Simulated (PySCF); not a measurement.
**doublet CH8AlB2N+ at 4 levels**

Aim: a comparison of 4 runs (U-revPBE/6-31G*, UBLYP/6-31G*, UPBE/6-31G*, UPBE0/6-31G*) of doublet CH8AlB2N+. The job is set up through a Python script.

The calculation is run with PySCF 2.14.0.

### Step 1. The structure to begin with

CH8AlB2N+ has 13 atoms, charge +1, and is taken as a doublet. As SMILES of the parent species, `CB[BH][AlH][NH2]`. Geometry: relaxed at PBE0-D4/def2-TZVP. That shape belongs to the parent species and isn't relaxed for this state.

Bond lengths: C1–B2 1.551 Å, B2–B3 1.470 Å, B3–Al4 2.197 Å, Al4–N5 1.767 Å, C1–H6 1.093 Å, C1–H7 1.095 Å, C1–H8 1.094 Å, B3–H9 1.317 Å, B3–H10 1.181 Å, Al4–H11 1.589 Å, N5–H12 1.007 Å, N5–H13 1.007 Å. Some angles: C1–B2–B3 171.5°, B2–B3–Al4 77.3°, B3–Al4–N5 110.2°, B2–C1–H6 110.5°, B2–C1–H7 113.5°, B2–C1–H8 110.2°, B2–B3–H9 59.4°, B2–B3–H10 171.2°, Al4–B3–H9 95.3°, Al4–B3–H10 111.4°.

### Step 2. A single-point energy at U-revPBE/6-31G(d) (spherical functions) (run 1)

File calc.py:

```python
from pyscf import gto, dft

mol = gto.M(
    atom='''
C   -1.584700  -0.335900  -1.421600
B   -0.159300  -0.714200  -0.941600
B    1.095400  -1.132600  -0.300300
Al   0.279500   0.316500   1.136100
N    1.429400   1.633400   1.395700
H   -1.567600   0.615600  -1.958600
H   -2.309700  -0.246800  -0.606400
H   -1.962900  -1.093600  -2.113900
H    0.040800  -1.921400  -0.288100
H    2.139300  -1.553900   0.058100
H   -1.013600   0.305400   2.059000
H    1.357300   2.321100   2.128200
H    2.276500   1.771800   0.868200
''',
    basis='6-31g*',
    charge=1,
    verbose=4,
    spin=1,
    max_memory=1860,
)

mf = dft.UKS(mol, xc='revpbe')
mf.conv_tol = 1e-10
mf.grids.level = 5
mf.kernel()
if not mf.converged:
    mf = mf.newton().run(mf.mo_coeff, mf.mo_occ)

energy = mf.e_tot
print(f'total energy: {energy:.8f} hartree')
```

Launch:

```
$ OMP_NUM_THREADS=1 python calc.py
```

Log:

```text
PySCF version 2.14.0

[... 137 lines left out ...]
SCF not converged.
SCF energy = -389.370443836396 after 50 cycles  <S^2> = 0.75521387  2S+1 = 2.0052071
[... 58 lines left out ...]
converged SCF energy = -389.370443837527  <S^2> = 0.75521393  2S+1 = 2.0052071
total energy: -389.37044384 hartree
```

Run time: 59 s. Hardware: 1 thread of Intel Xeon 6975P-C (Granite Rapids), shared host; peak memory 0.86 GiB.

### Step 3. The energy at UBLYP/6-31G(d) (spherical functions) (run 2)

File run.py:

```python
from pyscf import gto, dft

molecule = gto.Mole()
molecule.atom = '''
C       -1.584700      -0.335900      -1.421600
B       -0.159300      -0.714200      -0.941600
B        1.095400      -1.132600      -0.300300
Al       0.279500       0.316500       1.136100
N        1.429400       1.633400       1.395700
H       -1.567600       0.615600      -1.958600
H       -2.309700      -0.246800      -0.606400
H       -1.962900      -1.093600      -2.113900
H        0.040800      -1.921400      -0.288100
H        2.139300      -1.553900       0.058100
H       -1.013600       0.305400       2.059000
H        1.357300       2.321100       2.128200
H        2.276500       1.771800       0.868200
'''
molecule.charge = 1
molecule.basis = '6-31g*'
molecule.verbose = 4
molecule.max_memory = 1860
molecule.spin = 1
molecule.build()

calc0 = dft.UKS(molecule, xc='blyp')
calc0.conv_tol = 1e-10
calc0.grids.level = 5
calc0.kernel()
if not calc0.converged:
    calc0 = calc0.newton().run(calc0.mo_coeff, calc0.mo_occ)

etot = calc0.e_tot
print('E = %.10f Eh' % etot)
```

Launch:

```
$ OMP_NUM_THREADS=1 python run.py
```

Log:

```text
PySCF version 2.14.0

[... 64 lines left out ...]
WARN: HOMO -0.284695145410785 >= LUMO -0.284695145410784
[... 66 lines left out ...]
converged SCF energy = -389.383756335517  <S^2> = 0.75446779  2S+1 = 2.0044628
E = -389.3837563355 Eh
```

Run time: 42 s. Hardware: 1 thread of Intel Xeon 6975P-C (Granite Rapids), shared host; peak memory 0.48 GiB.

Run 3 isn't shown in full; the table further down has it.

### Step 4. The energy at UPBE0/6-31G(d) (spherical functions) (run 4)

File job.py:

```python
from pyscf import gto, dft

mol = gto.M(
    atom='''
C       -1.584700      -0.335900      -1.421600
B       -0.159300      -0.714200      -0.941600
B        1.095400      -1.132600      -0.300300
Al       0.279500       0.316500       1.136100
N        1.429400       1.633400       1.395700
H       -1.567600       0.615600      -1.958600
H       -2.309700      -0.246800      -0.606400
H       -1.962900      -1.093600      -2.113900
H        0.040800      -1.921400      -0.288100
H        2.139300      -1.553900       0.058100
H       -1.013600       0.305400       2.059000
H        1.357300       2.321100       2.128200
H        2.276500       1.771800       0.868200
''',
    max_memory=1860,
    basis='6-31g*',
    charge=1,
    spin=1,
    verbose=3,
)

mf = dft.UKS(mol, xc='pbe0')
mf.conv_tol = 1e-10
mf.grids.level = 5
mf.kernel()
if not mf.converged:
    mf = mf.newton().run(mf.mo_coeff, mf.mo_occ)

e_tot = mf.e_tot
print(f'total energy: {e_tot:.8f} hartree')
```

Launch:

```
$ OMP_NUM_THREADS=1 python job.py
```

Log:

```text
converged SCF energy = -389.155214111174  <S^2> = 0.75972827  2S+1 = 2.0097047
total energy: -389.15521411 hartree
```

Wall time 39 s (1 thread of Intel Xeon 6975P-C (Granite Rapids), shared host); peak memory 0.48 GiB.

### Step 5. All runs side by side

```csv
run,level,energy (Eh),HOMO energy (eV),LUMO energy (eV),⟨S²⟩,wall time
1,U-revPBE/6-31G* (spherical functions),-389.370444,-11.19,-10.83,0.755,59 s
2,UBLYP/6-31G* (spherical functions),-389.383756,-11.08,-10.73,0.754,42 s
3,UPBE/6-31G* (spherical functions),-389.109680,-11.24,-10.89,0.755,45 s
4,UPBE0/6-31G* (spherical functions),-389.155214,-11.96,-10.29,0.760,39 s
```

### Step 6. Results

| quantity | value |
| --- | --- |
| run 4: total energy | -389.15521 Eh |
| run 4: HOMO energy (highest over α and β) | -11.96 eV |
| run 4: LUMO energy (lowest over α and β) | -10.29 eV |
| run 4: ⟨S²⟩ | 0.760 |

**Reading.** Totals of different functionals can't be ranked against each other. All runs together took 3.1 min, the longest 59 s.
